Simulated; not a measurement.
# CuCl2 (CuCl₂) radical: geometry optimisation

Aim: relax CuCl2 (CuCl₂) radical at this level.

Method: UKS PBE0-D4/def2-SVP; program: unnamed code.

### Step 1. Starting geometry

3 atoms, charge 0, spin multiplicity 2.

Atoms are counted from 1 here; the program's logs count them from 0.

Bond lengths: Cu1–Cl2 2.035 Å, Cu1–Cl3 2.034 Å. Angles: Cl2–Cu1–Cl3 180.0°.

As a file:

```
Cu   -0.0002   -0.0001   -0.0003
Cl   -0.0153   -0.0193    2.0345
Cl    0.0155    0.0194   -2.0342
```

### Step 2. Relaxation

The input, input.yaml:

```yaml
crystal:
  periodic: [false, false, false]
  atoms:
    - { symbol: Cu, position_ang: [-0.00018, -0.0001, -0.00033] }
    - { symbol: Cl, position_ang: [-0.01528, -0.01928, 2.03452] }
    - { symbol: Cl, position_ang: [0.01546, 0.01939, -2.03419] }
magnetization:
  spin_polarized: true
  initial_magnetization: 1
basis:
  gaussian: { orbitals: def2-SVP }
hamiltonian:
  xc: pbe0
  dispersion: d4
output:
  forces: true
relax:
  f_tol: 0.003
  max_steps: 120
```

Command:

```sh
$ dft run input.yaml --threads 1 --pin off --max-ram 2560MiB --backend cpu --events-out ev --progress --plain --runs-dir out
```

Output, cut to the lines that bear on the results:

```text
Warning: RAYON_NUM_THREADS=1 ignored (pool sized by the plan → 1); use --threads N
[...]
Functional definition: PBE0
[...]
723 factors; integrals over basis functions are off by at most 2.4e-4 eV
[...]
mean field -69658.42072329 eV, -2559.8997454076 hartree, gradient 4.8e-7 eV, S^2 0.753902; 5 other end points of the search recorded, 0 dependent functions left out
[...]
reference -69658.42077404 eV, -2559.8997472724 hartree; 32, 31 occupied and 35, 36 virtual orbitals, 723 factors
relax step   1: F+E_penalty+E_count = -69658.48295443 eV  Δ(F+E_penalty+E_count) = +0.000e0 eV  max|allowed force component| = 8.558e-1 eV/Å  Δτ_max = 0.0000 Å  (414 SCF iters, accepted)
[...]
relax step   3: F+E_penalty+E_count = -69658.52352300 eV  Δ(F+E_penalty+E_count) = -8.024e-5 eV  max|allowed force component| = 5.400e-3 eV/Å  Δτ_max = 0.0020 Å  (136 SCF iters, accepted)
[...]
relax step   4: F+E_penalty+E_count = -69658.52352481 eV  Δ(F+E_penalty+E_count) = -1.815e-6 eV  max|allowed force component| = 6.936e-5 eV/Å  Δτ_max = 0.0003 Å  (284 SCF iters, accepted)
723 factors; integrals over basis functions are off by at most 2.2e-4 eV
[...]
mean field -69658.46247557 eV, -2559.9012797754 hartree, gradient 2.8e-7 eV, S^2 0.753770; 6 other end points of the search recorded, 0 dependent functions left out
[...]
reference -69658.46252674 eV, -2559.9012816560 hartree; 32, 31 occupied and 35, 36 virtual orbitals, 723 factors
Total energy: -69658.52357599 eV, -2559.9035251744 hartree
Atom 0 at    -0.000113    -0.000063    -0.000002 Å, force     0.000069     0.000040     0.000006 eV/Å
Atom 1 at    -0.015690    -0.019772     2.084150 Å, force    -0.000035    -0.000021     0.000030 eV/Å
Atom 2 at     0.015803     0.019845    -2.084149 Å, force    -0.000034    -0.000020    -0.000036 eV/Å
Dipole moment:    -0.000105    -0.000061    -0.000001 e Å
```

Run time: 4.3 min. Hardware: 1 thread of Arm Neoverse V1, shared host; peak memory 0.3 GiB.

Step by step:

```
step  energy from step 1 (eV)  largest force component (eV/Å)
   1                   0.0000                          0.8558
   2                  -0.0405                          0.0364
   3                  -0.0406                          0.0054
   4                  -0.0406                          0.0001
```

Bonds that changed most:

```
   bond  before (Å)  after (Å)  change (Å)
Cu1–Cl3       2.034      2.084      +0.050
Cu1–Cl2       2.035      2.084      +0.049
```

### Step 3. Results

| quantity | value |
| --- | --- |
| energy gained | 0.0406 eV |
| root mean square move | 0.041 Å |
| dipole moment | 0.00 D |

What this shows: Bond lengths: Cu1–Cl2 2.084 Å, Cu1–Cl3 2.084 Å. Angles: Cl2–Cu1–Cl3 180.0°. No frequencies were computed here.
